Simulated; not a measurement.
# BeH2: a closer look at a trial structure, part 2 of 2

This session takes a relaxed cell of BeH2 and sets out to get its elastic tensor, locate the band edges and the effective masses and see how the gap depends on the functional.

DFT PBE, scalar-relativistic, plane waves, PAW.

### 3 Seeking the band edges over the whole zone

Input file input.yaml:

```yaml
crystal:
  lattice:
    - [6.5625007557, 0.0, 0.0019642033]
    - [0.0, 4.0325777439, 0.0]
    - [-3.2050997295, 0.0, 5.8996664929]
  atoms:
    - { symbol: Be, position: [0.4993556306, 0.670139851, 0.8855926064] }
    - { symbol: Be, position: [0.892741693, 0.955678417, 0.5045347703] }
    - { symbol: Be, position: [0.1083903055, 0.3779980568, 0.1149917493] }
    - { symbol: Be, position: [0.8916096945, 0.8779980568, 0.8850082507] }
    - { symbol: Be, position: [0.5006443694, 0.170139851, 0.1144073936] }
    - { symbol: Be, position: [0.107258307, 0.455678417, 0.4954652297] }
    - { symbol: H, position: [0.6597806522, 0.7674642363, 0.8093278562] }
    - { symbol: H, position: [0.6112501296, 0.4432289797, 0.0695943518] }
    - { symbol: H, position: [0.3887498704, 0.9432289797, 0.9304056482] }
    - { symbol: H, position: [0.3277392058, 0.5070459389, 0.6886832915] }
    - { symbol: H, position: [0.8786067742, 0.0674727503, 0.698852313] }
    - { symbol: H, position: [0.6722607942, 0.0070459389, 0.3113167085] }
    - { symbol: H, position: [0.9148436032, 0.601941351, 0.5060271613] }
    - { symbol: H, position: [0.0851563968, 0.101941351, 0.4939728387] }
    - { symbol: H, position: [0.9497028125, 0.1088259437, 0.0655615878] }
    - { symbol: H, position: [0.0502971875, 0.6088259437, 0.9344384122] }
    - { symbol: H, position: [0.3402193478, 0.2674642363, 0.1906721438] }
    - { symbol: H, position: [0.1213932258, 0.5674727503, 0.301147687] }
basis:
  ecutwfc: 420
kpoints:
  mp_grid: { grid: [4, 6, 4] }
  band_path: { path: [VBM, CBM], npoints: 2 }
hamiltonian:
  xc: pbe
scf:
  occupations: { method: gaussian, width: 0.02 }
output:
  forces: false
  stress: false
  eigenvalues: true
checkpoint:
  read: start.run
  write: ck
  compress: false
  write_wavefunctions: false
  write_every: 100000
```

Run with:

```bash
$ dft run input.yaml --threads 1 --pin off --max-ram 2560MiB --backend cpu --events-out ev --progress --plain --runs-dir out
```

Standard output, shortened:

```text
Warning: checkpoint.read: basis.xc_grid differs: saved 2, current 1 (points along each axis for each point of the dense box; where the key is left out runs that use forces, runs that use the stress, dielectric runs by a finite field, finite-displacement phonons, runs of [...]
Warning: RAYON_NUM_THREADS=1 ignored (pool sized by the plan → 1); use --threads N
[...]
Pseudopotentials: kind: paw
Pseudopotential: Be, paw, valence charge 2, recommended cutoff 420 eV (normal), Be.paw
Pseudopotential: H, paw, valence charge 1, recommended cutoff 420 eV (normal), H.paw
Functional definition: PBE
[...]
Crystal: 18 atoms, lattice volume = 156.153 Å³
Basis set: ecut = 420 eV, 3049 PW (Γ)
Bands: 30, of which v1, the nominal top of the filled ones, is band 12 counted from 1 (11 counted from 0)
Symmetry: 2 space group operations
Space group: P21 (ITA 4), of the structure as read, at distance tolerance 5.4e-5 Å
k-points: 40 of 96 (time reversal used)
[...]
SCF iter   1: F=—  HF=-747.642747 eV  |F-HF|=—  |Δ(HF+E_count)|=         —  Δρ=3.15e-6  dr2=1.42e-8  ethr=1.36e-6  ⟨swp⟩=4.4  Hψ=9160  notcnv=0
[...]
SCF iter   3: F=-747.642746 eV  HF=-747.642746 eV  |F-HF|=9.85e-10  |Δ(HF+E_count)|=   1.74e-9  Δρ=5.24e-7  dr2=3.99e-10  ethr=7.28e-12  ⟨swp⟩=1.0  Hψ=3060  notcnv=0
[...]
NSCF: frozen V_eff on 80 k-points
NSCF: frozen V_eff on 80 k-points
NSCF: frozen V_eff on 80 k-points
NSCF: frozen V_eff on 80 k-points
NSCF: frozen V_eff on 80 k-points
NSCF: frozen V_eff on 61 k-points
NSCF: frozen V_eff on 22 k-points
NSCF: frozen V_eff on 30 k-points
NSCF: frozen V_eff on 21 k-points
NSCF: frozen V_eff on 24 k-points
NSCF: frozen V_eff on 16 k-points
NSCF: frozen V_eff on 16 k-points
NSCF: frozen V_eff on 16 k-points
NSCF: frozen V_eff on 3 k-points
NSCF: frozen V_eff on 3 k-points
SCF converged after 3 iterations
Free energy (F): -747.642746 eV
[...]
E sigma→0 (E₀):  -747.642746 eV
Fermi energy:    0.753461 eV
[...]
--- Band table (eV; the first three rows and the last of 40) ---
[...]
```

Run time: 2.6 min. Hardware: 1 thread of Arm Neoverse V1, shared host; peak memory 0.41 GiB.

start.run is the saved state of the run that this one goes on from.

### 4 Levels beside the edges

Changes to input.yaml since step 3:

```diff
@@ -28,3 +28,2 @@
   mp_grid: { grid: [4, 6, 4] }
-  band_path: { path: [VBM, CBM], npoints: 2 }
 hamiltonian:
@@ -37,2 +36,35 @@
   eigenvalues: true
+  eigenstates:
+    kpoints:
+      - [0.0, 0.0, -0.046875]
+      - [0.020889089, 0.0, -0.057077149]
+      - [-0.020889089, 0.0, -0.036672851]
+      - [0.0, 0.012836094, -0.046875]
+      - [0.0, -0.012836094, -0.046875]
+      - [6.252e-06, 0.0, -0.028095778]
+      - [-6.252e-06, 0.0, -0.065654222]
+      - [0.014770816, 0.009076489, -0.054089009]
+      - [-0.014770816, -0.009076489, -0.039660991]
+      - [0.014775237, 0.0, -0.040810094]
+      - [-0.014775237, 0.0, -0.052939906]
+      - [4.421e-06, 0.009076489, -0.033596085]
+      - [-4.421e-06, -0.009076489, -0.060153915]
+      - [0.012063931, 0.007410922, -0.041923025]
+      - [-0.012063931, -0.007410922, -0.051826975]
+      - [0.0, 0.380208, 0.0]
+      - [0.020889089, 0.380208, -0.010202149]
+      - [-0.020889089, 0.380208, 0.010202149]
+      - [0.0, 0.393044094, 0.0]
+      - [0.0, 0.367371906, 0.0]
+      - [6.252e-06, 0.380208, 0.018779222]
+      - [-6.252e-06, 0.380208, -0.018779222]
+      - [0.014770816, 0.389284489, -0.007214009]
+      - [-0.014770816, 0.371131511, 0.007214009]
+      - [0.014775237, 0.380208, 0.006064906]
+      - [-0.014775237, 0.380208, -0.006064906]
+      - [4.421e-06, 0.389284489, 0.013278915]
+      - [-4.421e-06, 0.371131511, -0.013278915]
+      - [0.012063931, 0.387618922, 0.004951975]
+      - [-0.012063931, 0.372797078, -0.004951975]
+    e_range: [-7.244797, 7.244797]
 checkpoint:
```

Run with:

```bash
$ dft run input.yaml --threads 1 --pin off --max-ram 2560MiB --backend cpu --events-out ev --progress --plain --runs-dir out
```

Standard output, shortened:

```text
[...]
NSCF: frozen V_eff on 30 k-points
SCF converged after 3 iterations
Free energy (F): -747.642746 eV
[...]
E sigma→0 (E₀):  -747.642746 eV
Fermi energy:    0.753461 eV
[...]
--- Band table (eV; the first three rows and the last of 40) ---
[...]
```

Wall time 29 s (1 thread of Arm Neoverse V1, shared host); peak memory 0.39 GiB.

The search puts the valence top at k = (0.000, 0.000, -0.047) and the conduction bottom at (0.000, 0.380, 0.000), 5.74 eV apart.

Curvature masses (electron masses; step 0.02 1/Å; n/a where the band is flat or the point is no extremum):

```csv
carrier,band,x,y,z,[110],[101],[011],[111]
hole,12,1.54,1.09,2.03,1.26,1.71,1.42,1.43
electron,13,0.65,0.68,1.03,0.67,0.84,0.82,0.78
```

### 5 Level of theory: r2SCAN

Input file input.yaml:

```yaml
crystal:
  lattice:
    - [6.5625007557, 0.0, 0.0019642033]
    - [0.0, 4.0325777439, 0.0]
    - [-3.2050997295, 0.0, 5.8996664929]
  atoms:
    - { symbol: Be, position: [0.4993556306, 0.670139851, 0.8855926064] }
    - { symbol: Be, position: [0.892741693, 0.955678417, 0.5045347703] }
    - { symbol: Be, position: [0.1083903055, 0.3779980568, 0.1149917493] }
    - { symbol: Be, position: [0.8916096945, 0.8779980568, 0.8850082507] }
    - { symbol: Be, position: [0.5006443694, 0.170139851, 0.1144073936] }
    - { symbol: Be, position: [0.107258307, 0.455678417, 0.4954652297] }
    - { symbol: H, position: [0.6597806522, 0.7674642363, 0.8093278562] }
    - { symbol: H, position: [0.6112501296, 0.4432289797, 0.0695943518] }
    - { symbol: H, position: [0.3887498704, 0.9432289797, 0.9304056482] }
    - { symbol: H, position: [0.3277392058, 0.5070459389, 0.6886832915] }
    - { symbol: H, position: [0.8786067742, 0.0674727503, 0.698852313] }
    - { symbol: H, position: [0.6722607942, 0.0070459389, 0.3113167085] }
    - { symbol: H, position: [0.9148436032, 0.601941351, 0.5060271613] }
    - { symbol: H, position: [0.0851563968, 0.101941351, 0.4939728387] }
    - { symbol: H, position: [0.9497028125, 0.1088259437, 0.0655615878] }
    - { symbol: H, position: [0.0502971875, 0.6088259437, 0.9344384122] }
    - { symbol: H, position: [0.3402193478, 0.2674642363, 0.1906721438] }
    - { symbol: H, position: [0.1213932258, 0.5674727503, 0.301147687] }
basis:
  ecutwfc: 500
kpoints:
  mp_grid: { grid: [4, 6, 4] }
  band_path:
    path:
      - [0.0, 0.0, 0.0]
      - [0.0, 0.5, 0.0]
      - [0.0, 0.5, 0.5]
      - [0.0, 0.0, 0.5]
      - [0.0, 0.0, 0.0]
      - [-0.5, 0.0, 0.5]
      - [-0.5, 0.5, 0.5]
      - [0.0, 0.5, 0.0]
      - [-0.5, 0.5, 0.0]
      - [-0.5, 0.0, 0.0]
      - [0.0, 0.0, 0.0]
    npoints: 10
hamiltonian:
  xc: r2scan
scf:
  occupations: { method: gaussian, width: 0.02 }
  n_extra_bands: 45
output:
  forces: true
  stress: true
  eigenvalues: true
  populations: true
  dos: { projected: true, de: 0.02, nscf_kmesh: { grid: [6, 9, 6] } }
  bader: false
  write_density: true
  write_potential: true
  elf: true
  volumetric_format: npy
```

Run with:

```bash
$ dft run input.yaml --threads 1 --pin off --max-ram 2560MiB --backend cpu --events-out ev --progress --plain --runs-dir out
```

Standard output:

```text
Warning: RAYON_NUM_THREADS=1 ignored (pool sized by the plan → 1); use --threads N
scf.n_extra_bands = 45 over 12 filled bands (N_el = 24.0): the run solves 57 bands
Engine: dft, aarch64-unknown-linux-gnu
Pseudopotentials: kind: paw
Pseudopotential: Be, paw, valence charge 2, recommended cutoff 500 eV (meta_gga), Be.paw
Pseudopotential: H, paw, valence charge 1, recommended cutoff 500 eV (meta_gga), H.paw
Functional definition: r2SCAN
  parameter k0 = 0.174
  parameter k1 = 0.065
  parameter a1 = 4.9479
  exchange = r2scan_x(k0 = k0, k1 = k1, a1 = a1)
  correlation = r2scan_c
Crystal: 18 atoms, lattice volume = 156.153 Å³
Basis set: ecut = 500 eV, 3961 PW (Γ), exchange–correlation on 192×120×200 points (64 copies of the dense FFT grid, shifted against one another)
Bands: 57, of which v1, the nominal top of the filled ones, is band 12 counted from 1 (11 counted from 0)
Symmetry: 2 space group operations
Space group: P21 (ITA 4), of the structure as read, at distance tolerance 5.4e-5 Å
k-points: 40 of 96 (time reversal used)
Non-local potential: Be, projectors of the file, l = 0: 2, l = 1: 2, l = 2: 1
Non-local potential: H, projectors of the file, l = 0: 2, l = 1: 1
PAW form: soft (Blöchl's): semilocal exchange-correlation on the pseudo side does not see the compensation charge
PAW frozen core: Be, regenerated for the run's functional (the file was generated under x = pbe(κ = 0.804, μ = 0.2195149727645171), c = pbe(β = 0.06672455060314922))
PAW one-centre angular grid: Be, 302 points (default); XC on 255 of its mesh's 2635 points in the sphere
PAW one-centre angular grid: H, 302 points (default); XC on 160 Gauss nodes
Initial density: superposition of atomic densities (neutral atoms: chi_scale 0, normalization atom), corrected by the library's trained network
Initial wavefunctions: pseudopotential atomic-orbital guess
Functional: x = r2scan, c = r2scan; τ floored in thin density (d = 2e-4 eV/Å³)
SCF iter   1: F=—  HF=-752.577062 eV  |F-HF|=—  |Δ(HF+E_count)|=         —  Δρ=4.42e-3  dr2=4.29e-2  dr2_τ=1.83e-1  ethr=1.77e-3  ⟨swp⟩=6.0  Hψ=11307  notcnv=0  defer=614
preconditioner: auto → Resta (q_TF=auto, 1.997 Å⁻¹)  ε∞=1.6  [insulator: Δε(μ)=6.062 eV  Ē_g=18.151 eV  σ=0.020 eV  W_gap=1.00  n_scr=26 (ndim 8)  ℏωp=14.6 eV  f_vac=0.056  D(μ)=0.00/eV (n_scr^D=0)  ε∞_Penn≈1.6]
SCF iter   2: F=—  HF=-752.571068 eV  |F-HF|=—  |Δ(HF+E_count)|=   5.99e-3  Δρ=3.40e-3  dr2=1.90e-2  dr2_τ=1.77e-4  ethr=1.79e-4  ⟨swp⟩=2.0  Hψ=3400  notcnv=0  defer=1520
SCF iter   3: F=—  HF=-752.576307 eV  |F-HF|=—  |Δ(HF+E_count)|=   5.24e-3  Δρ=1.26e-3  dr2=1.93e-3  dr2_τ=1.06e-4  ethr=7.91e-5  ⟨swp⟩=2.0  Hψ=1518  notcnv=0  defer=1520
SCF iter   4: F=—  HF=-752.577327 eV  |F-HF|=—  |Δ(HF+E_count)|=   1.02e-3  Δρ=3.97e-4  dr2=1.91e-4  dr2_τ=4.63e-6  ethr=8.03e-6  ⟨swp⟩=2.7  Hψ=1467  notcnv=0  defer=1520
SCF iter   5: F=—  HF=-752.577382 eV  |F-HF|=—  |Δ(HF+E_count)|=   5.51e-5  Δρ=5.63e-5  dr2=3.53e-6  dr2_τ=1.31e-7  ethr=7.97e-7  ⟨swp⟩=2.0  Hψ=1106  notcnv=0  defer=1520
SCF iter   6: F=—  HF=-752.577370 eV  |F-HF|=—  |Δ(HF+E_count)|=   1.27e-5  Δρ=1.71e-5  dr2=3.20e-7  dr2_τ=1.09e-8  ethr=1.47e-8  ⟨swp⟩=2.2  Hψ=1180  notcnv=0  defer=1520
SCF iter   7: F=-752.577370 eV  HF=-752.577370 eV  |F-HF|=1.36e-9  |Δ(HF+E_count)|=   3.15e-7  Δρ=2.07e-6  dr2=6.92e-9  dr2_τ=2.04e-10  ethr=4.17e-10  ⟨swp⟩=16.2  Hψ=17333  notcnv=0
SCF 1 converged in 7 iterations: F = -752.577370 eV  dr2 = 6.92e-9
NSCF: frozen V_eff on 101 k-points
NSCF: frozen V_eff on 100 k-points
```

Wall time 4.7 min (1 thread of Arm Neoverse V1, shared host).

Time ran out before the run ended; nothing from it is used below.

### 6 What came out

This closing draws on all 2 parts.

```
                                                quantity                                          value
                             C11, C12, C44 (relaxed-ion)                                  49, 0, 27 GPa
                             C33, C13, C66 (relaxed-ion)                                  60, 5, 16 GPa
                            B, G, E (Hill) (relaxed-ion)                                 20, 23, 51 GPa
                             Poisson ratio (relaxed-ion)                                           0.08
                                       Debye temperature                                          912 K
largest piezoelectric component e, in size (relaxed-ion)                                      0.12 C/m²
                                       gap over the zone                              5.74 eV, indirect
           valence top, conduction bottom (fractional k)  (0.000, 0.000, -0.047), (0.000, 0.380, 0.000)
                                             hole masses   1.09 to 2.03 m0 along the directions sampled
                                         electron masses   0.65 to 1.03 m0 along the directions sampled
```

**Reading.** It is stable against strain: the least eigenvalue of C is 16 GPa. B/G = 0.86 lies under 1.75, which by Pugh's rule of thumb suggests brittle behaviour; Young's modulus ranges from about 39 to 59 GPa with direction. Lacking a centre of inversion, it is piezoelectric, with |d| up to 2.1 pC/N. Electron masses come out at 0.65 to 1.03 and hole masses at 1.09 to 2.03 m0. These cover the sampled directions only.
